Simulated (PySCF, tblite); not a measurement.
# C4H6F3Ge radical: geometry, infrared bands and EPR parameters

What infrared bands and EPR parameters should C4H6F3Ge radical (`F/C=C/[CH2][GeH2][C](F)F`) show?

Programs: tblite 0.8.0 and PySCF 2.14.0, with density-fitted response routines of our own. Each step states its level of theory. These are calculated values for one molecule in the gas phase, unless marked as measured. Atoms count from 0, in the outputs and in this text.

**1. Starting geometry**

14 atoms, charge 0, multiplicity 2; geometry from: force field or distance geometry start.

Bonds of the start (Å): F0–C1 1.36, C1–C2 1.35, C2–C3 1.50, C3–Ge4 1.94, Ge4–C5 1.94, C5–F6 1.38, C5–F7 1.38, C1–H8 1.07, C2–H9 1.08, C3–H10 1.11, C3–H11 1.12, Ge4–H12 1.54, Ge4–H13 1.55.

**2. Relaxing the molecule with GFN2-xTB**

Job settings and geometry (Å):

```
{"job": {"kind": "relax", "xc": "GFN2-xTB", "basis": "xTB"}, "charge": 0, "multiplicity": 2}
F     -2.618200     0.549300     1.865700
C     -1.962900     0.320500     0.698400
C     -1.011000    -0.638600     0.662000
C     -0.272000    -0.929900    -0.614200
Ge     0.951400     0.514200    -1.042200
C      2.232400     0.760100     0.387700
F      1.575500     1.140300     1.538900
F      2.917800    -0.419700     0.616700
H     -2.191200     0.904400    -0.169600
H     -0.816900    -1.225400     1.551400
H     -0.985100    -1.097800    -1.445700
H      0.319900    -1.867500    -0.465900
H      1.703200     0.163700    -2.345400
H      0.156400     1.826100    -1.260100
```

Command:

```console
$ OMP_NUM_THREADS=1 python probes_run.py task.json out
```

This one command runs all jobs of the session in turn.

The program printed:

```text
step      E/eV     max force
  0    -751.54554    2.267
  1    -751.70917    1.708
  2    -751.76717    0.876
  3    -751.79221    0.478
  4    -751.81024    0.288
  5    -751.81747    0.242
  6    -751.82337    0.169
  7    -751.82636    0.201
  8    -751.83029    0.186
  9    -751.83349    0.121
 10    -751.83603    0.103
 11    -751.83825    0.125
 12    -751.84101    0.160
 13    -751.84408    0.143
 14    -751.84654    0.113
 15    -751.84794    0.082
 16    -751.84891    0.084
 17    -751.85014    0.094
 18    -751.85160    0.130
 19    -751.85305    0.125
 20    -751.85451    0.097
 21    -751.85635    0.149
 22    -751.85875    0.160
 23    -751.86146    0.189
 24    -751.86397    0.167
 25    -751.86602    0.110
 26    -751.86785    0.153
 27    -751.86988    0.142
 28    -751.87172    0.147
 29    -751.87299    0.103
 30    -751.87394    0.093
 31    -751.87493    0.092
 32    -751.87600    0.098
 33    -751.87705    0.094
 34    -751.87789    0.077
 35    -751.87853    0.065
 36    -751.87904    0.060
 37    -751.87950    0.067
 38    -751.87993    0.058
 39    -751.88035    0.049
 40    -751.88078    0.054
 41    -751.88124    0.070
 42    -751.88180    0.069
 43    -751.88247    0.067
 44    -751.88310    0.059
 45    -751.88355    0.044
 46    -751.88382    0.046
 47    -751.88408    0.050
 48    -751.88442    0.056
 49    -751.88480    0.055
 50    -751.88516    0.060
 51    -751.88551    0.070
 52    -751.88598    0.078
 53    -751.88672    0.077
 54    -751.88775    0.095
 55    -751.88880    0.076
 56    -751.88953    0.056
 57    -751.88995    0.051
 58    -751.89037    0.050
 59    -751.89085    0.051
 60    -751.89126    0.044
 61    -751.89158    0.049
 62    -751.89181    0.038
 63    -751.89200    0.048
 64    -751.89218    0.035
 65    -751.89239    0.039
 66    -751.89259    0.041
 67    -751.89285    0.052
 68    -751.89320    0.058
 69    -751.89367    0.050
 70    -751.89426    0.058
 71    -751.89485    0.058
 72    -751.89534    0.059
 73    -751.89572    0.053
 74    -751.89608    0.058
 75    -751.89662    0.081
 76    -751.89748    0.070
 77    -751.89866    0.069
 78    -751.89913    0.045
 79    -751.89953    0.040
 80    -751.89980    0.043
 81    -751.90005    0.067
 82    -751.90036    0.047
 83    -751.90060    0.042
 84    -751.90077    0.028
 85    -751.90087    0.030
 86    -751.90096    0.031
 87    -751.90102    0.019
 88    -751.90107    0.018
 89    -751.90110    0.016
 90    -751.90113    0.012
 91    -751.90115    0.010
 92    -751.90117    0.012
 93    -751.90119    0.014
 94    -751.90123    0.020
 95    -751.90128    0.018
 96    -751.90131    0.013
 97    -751.90132    0.007
```

Along the way: (not every step is listed)

```
step  energy from step 0 (eV)  largest force (eV/Å)
   0                   0.0000                2.2674
   1                  -0.1636                1.7082
   2                  -0.2216                0.8760
   3                  -0.2467                0.4779
   4                  -0.2647                0.2877
   5                  -0.2719                0.2424
   6                  -0.2778                0.1686
   7                  -0.2808                0.2009
   8                  -0.2848                0.1864
  16                  -0.3034                0.0844
  24                  -0.3184                0.1673
  32                  -0.3305                0.0979
  40                  -0.3352                0.0537
  48                  -0.3389                0.0555
  56                  -0.3440                0.0558
  64                  -0.3466                0.0353
  72                  -0.3498                0.0594
  80                  -0.3543                0.0433
  88                  -0.3555                0.0177
  92                  -0.3556                0.0117
  93                  -0.3557                0.0144
  94                  -0.3557                0.0202
  95                  -0.3557                0.0182
  96                  -0.3558                0.0126
  97                  -0.3558                0.0068
```

Distances of close pairs at the start and the end, largest changes first:

```
   bond  before (Å)  after (Å)  change (Å)
 C3–Ge4       1.940      2.024      +0.084
Ge4–H13       1.549      1.497      -0.053
Ge4–H12       1.545      1.500      -0.044
  C5–F7       1.384      1.339      -0.044
  C5–F6       1.379      1.338      -0.041
  C1–C2       1.352      1.322      -0.030
 C3–H11       1.119      1.091      -0.028
  C2–C3       1.503      1.479      -0.024
```

The next job starts from the end point, and lists it.

**3. Vibrational analysis with GFN2-xTB**

Job settings and geometry (Å):

```
{"job": {"kind": "ir", "xc": "GFN2-xTB", "basis": "xTB"}, "charge": 0, "multiplicity": 2}
F     -2.848007     0.385162     1.875630
C     -2.269273     0.082202     0.702846
C     -1.085146    -0.501842     0.642574
C     -0.404030    -0.834909    -0.627762
Ge     1.080808     0.475772    -1.046490
C      2.391798     0.653155     0.371736
F      2.028460     1.220260     1.528127
F      3.209296    -0.371313     0.648154
H     -2.888391     0.356997    -0.139370
H     -0.565194    -0.730004     1.563115
H     -1.098813    -0.805951    -1.466698
H      0.044018    -1.827894    -0.574204
H      1.860112     0.039846    -2.252283
H      0.543684     1.858045    -1.247542
```

The program printed:

```text
mode    cm-1     km/mol
  1      22.6      1.02
  2      30.9      0.13
  3      63.9      0.23
  4      73.7      0.34
  5     148.9      2.66
  6     169.8      0.78
  7     258.3      6.61
  8     282.7      1.56
  9     290.3     14.44
 10     354.5     14.03
 11     397.4     45.49
 12     501.1     14.78
 13     555.1     20.62
 14     564.6      2.32
 15     628.3     23.96
 16     660.2    139.80
 17     730.0      4.07
 18     776.1     86.15
 19     798.3    150.24
 20     971.3     28.28
 21    1014.8     26.52
 22    1104.1    150.07
 23    1122.9    229.65
 24    1131.0     11.87
 25    1142.1     59.87
 26    1181.9    151.09
 27    1244.1     21.40
 28    1261.1      0.52
 29    1422.5      2.04
 30    1709.3     84.87
 31    1987.4    230.12
 32    2058.8    417.81
 33    2961.9     12.72
 34    2977.2     15.14
 35    3068.1      1.67
 36    3079.1     36.85
```

Which atoms move in the most intense modes:

```
cm⁻¹  km/mol                                  atoms
 660   139.8                     H12 73 %, H13 14 %
 776    86.2  H11 25 %, C3 24 %, H10 20 %, H13 16 %
 798   150.2                     H13 47 %, H12 42 %
1104   150.1              C5 66 %, F7 17 %, F6 15 %
1123   229.7     C1 33 %, F0 26 %, C3 13 %, C2 11 %
1182   151.1              C5 60 %, F6 15 %, F7 14 %
1987   230.1                     H12 71 %, H13 28 %
2059   417.8                     H13 71 %, H12 28 %
```

**4. g tensor and hyperfine couplings: B3LYP/def2-TZVP-core+pcH-1**

The job, as its differences from that of step 3:

```diff
@@ -1,2 +1,2 @@
-{"job": {"kind": "ir", "xc": "GFN2-xTB", "basis": "xTB"}, "charge": 0, "multiplicity": 2}
+{"job": {"kind": "epr", "basis": "pcH-1"}, "charge": 0, "multiplicity": 2}
 F     -2.848007     0.385162     1.875630
```

Method: UKS B3LYP, def2-TZVP-core on Ge, pcH-1 on C F H, non-relativistic, mean-field spin-orbit, GIAO.

The program printed:

```text
UKS, coarse grid
  cycle   1  E = -2532.38717594  |g| = 1.43e+00
  cycle   2  E = -2532.18062848  |g| = 1.26e+00
  cycle   3  E = -2532.49091362  |g| = 4.61e-01
  cycle   4  E = -2532.55236017  |g| = 1.24e-01
  cycle   5  E = -2532.55619470  |g| = 2.20e-02
  cycle   6  E = -2532.55630225  |g| = 1.29e-02
  cycle   7  E = -2532.55637271  |g| = 2.40e-03
  cycle   8  E = -2532.55637593  |g| = 7.53e-04
UKS, final grid
  cycle   1  E = -2532.55646864  |g| = 9.22e-04
  cycle   2  E = -2532.55646819  |g| = 1.42e-03
  cycle   3  E = -2532.55646901  |g| = 1.51e-04
  cycle   4  E = -2532.55646902  |g| = 6.57e-05
  cycle   5  E = -2532.55646902  |g| = 3.57e-05
  cycle   6  E = -2532.55646902  |g| = 8.96e-06
E = -2532.55646902 Eh   <S^2> = 0.7537 (exact 0.7500)
g shifts (ppm)      1          2          3
  rmc          -252       -252       -252
  gc             -7          4          2
  oz_so       -1432       2474       3055
  total       -1692       2226       2805
hyperfine (MHz)  atom isotope    a_iso     a_fc   dipolar eigenvalues
    0   19F       2.54       2.53     -4.36     -3.36      7.72
    1   13C       1.80       1.80     -1.31     -0.93      2.25
    2   13C      -2.83      -2.83     -1.16      0.20      0.96
    3   13C      38.86      38.86     -5.89     -5.82     11.71
    4  73Ge     -14.52     -14.56     -4.31      1.04      3.27
    5   13C     269.58     269.55    -78.01    -77.72    155.73
    6   19F     166.68     165.91   -235.34   -213.60    448.94
    7   19F     167.68     166.90   -233.94   -212.26    446.20
    8    1H      -0.86      -0.86     -0.77     -0.33      1.09
    9    1H       0.29       0.29     -1.92     -1.38      3.30
   10    1H       7.25       7.25     -3.24     -0.69      3.94
   11    1H      -4.39      -4.39     -3.68     -0.36      4.03
   12    1H      -4.39      -4.39     -3.58     -2.52      6.09
   13    1H      -4.77      -4.77     -3.61     -2.53      6.13
```

Run time: 3.2 min. Hardware: 1 thread of Arm Neoverse V2, shared host; peak memory 1.4 GiB.

Principal g values 2.00063, 2.00455, 2.00512; g(iso) = 2.00343, against 2.00232 for a free electron.

Hyperfine couplings; where a row names several nuclei, a(iso) is their mean (it holds for fast rotation or exchange) and the dipolar term the largest among them:

```
  nuclei  isotope  a(iso) (MHz)  a(iso) (G, at g = 2.0023)  largest dipolar term (MHz)
      C5      13C         269.6                       96.2                       155.7
  F6, F7      19F         167.2                       59.7                       448.9
      C3      13C          38.9                       13.9                        11.7
     Ge4     73Ge         -14.5                       -5.2                        -4.3
H12, H13       1H          -4.6                       -1.6                         6.1
      C2      13C          -2.8                       -1.0                        -1.2
      F0      19F           2.5                        0.9                         7.7
      C1      13C           1.8                        0.6                         2.2
H10, H11       1H           1.4                        0.5                         4.0
      H8       1H          -0.9                       -0.3                         1.1
      H9       1H           0.3                        0.1                         3.3
```

Mulliken spin populations:

F0 0.00; C1 0.01; C2 -0.01; C3 0.06; Ge4 0.01; C5 0.81; F6 0.06; F7 0.06; H8 0.00; H9 0.00; H10 0.00; H11 0.00; H12 0.00; H13 0.00

In first order the couplings over 0.8 MHz of 19F, 1H give 108 distinct lines over 124.8 G, if the averaged nuclei exchange fast; the same motion can average rows kept apart here too.

The fields below are evaluated on a grid from the run's orbitals.

ELF in a plane through or near 6 of the atoms.

Values, 10 rows by 14 columns:
```
0.00 0.00 0.00 0.00 0.00 0.00 0.00 0.00 0.00 0.00 0.00 0.00 0.00 0.00
0.00 0.00 0.00 0.01 0.10 0.03 0.00 0.00 0.00 0.00 0.00 0.00 0.00 0.00
0.00 0.00 0.03 0.86 1.00 0.75 0.01 0.04 0.50 0.03 0.00 0.00 0.00 0.00
0.00 0.00 0.19 0.98 1.00 0.65 0.26 0.27 0.88 0.03 0.22 0.10 0.00 0.00
0.00 0.00 0.01 0.06 0.30 0.68 0.20 0.57 0.14 0.26 0.99 0.82 0.03 0.00
0.00 0.00 0.10 0.70 0.90 0.65 0.24 0.10 0.73 0.55 0.31 0.08 0.01 0.00
0.00 0.00 0.07 0.66 0.23 0.31 0.01 0.09 0.49 0.27 0.70 0.87 0.33 0.00
0.00 0.00 0.00 0.03 0.81 0.85 0.32 0.00 0.04 0.07 0.76 0.49 0.07 0.00
0.00 0.00 0.00 0.02 0.32 0.26 0.03 0.00 0.00 0.00 0.01 0.00 0.00 0.00
0.00 0.00 0.00 0.00 0.00 0.00 0.00 0.00 0.00 0.00 0.00 0.00 0.00 0.00
```
The map spans 11.4 Å across and 9.3 Å up, centred on the molecule. Atoms in the plane (x, y in Å): F0 (3.1, -1.4), C1 (2.3, -0.3), Ge4 (-1.3, 0.7), C5 (-2.3, -0.9), F6 (-1.8, -2.1), H12 (-2.3, 1.8).

On the surface of density 0.002 e/bohr³ the electrostatic potential runs from -0.80 V near F0 to 1.40 V near H10.

The spin density lies nearest to C5 66 %; F6, F7 about 10 % each.

**5. Summary of results**

| quantity | value |
| --- | --- |
| strongest single infrared mode (GFN2-xTB) | 2059 cm⁻¹, 418 km/mol |
| zero-point energy (GFN2-xTB) | 52.5 kcal/mol |
| g(iso) (B3LYP) | 2.00343 |
| ⟨S²⟩ | 0.754 (exact 0.75) |
| largest a(iso) (averaged by class) | 13C on C5, 269.6 MHz |
| potential on the surface of density 0.002 e/bohr³, 1st and 99th percentile | -0.80 V and 1.40 V |

In words: Relaxing lowered the energy by 0.356 eV in 97 steps; the close pair that moved most is C3–Ge4, from 1.940 to 2.024 Å. No mode is imaginary among the 36: a minimum at this level. The strongest single mode, at 2059 cm⁻¹, moves mainly H13. GFN2-xTB is a fitted tight-binding method: band positions and strengths are rough. Its intensities can rank the bands wrongly. C5 carries the largest spin population, 0.81 e. The isotropic g lies 1.1 ppt above the free-electron value. The hyperfine terms hold no scalar relativity, which the heavier nuclei need. These values are for one conformer; the search (at its own cheap level) found 2 more, at 0.36, 1.49 kcal/mol, and measured spectra average over such forms.
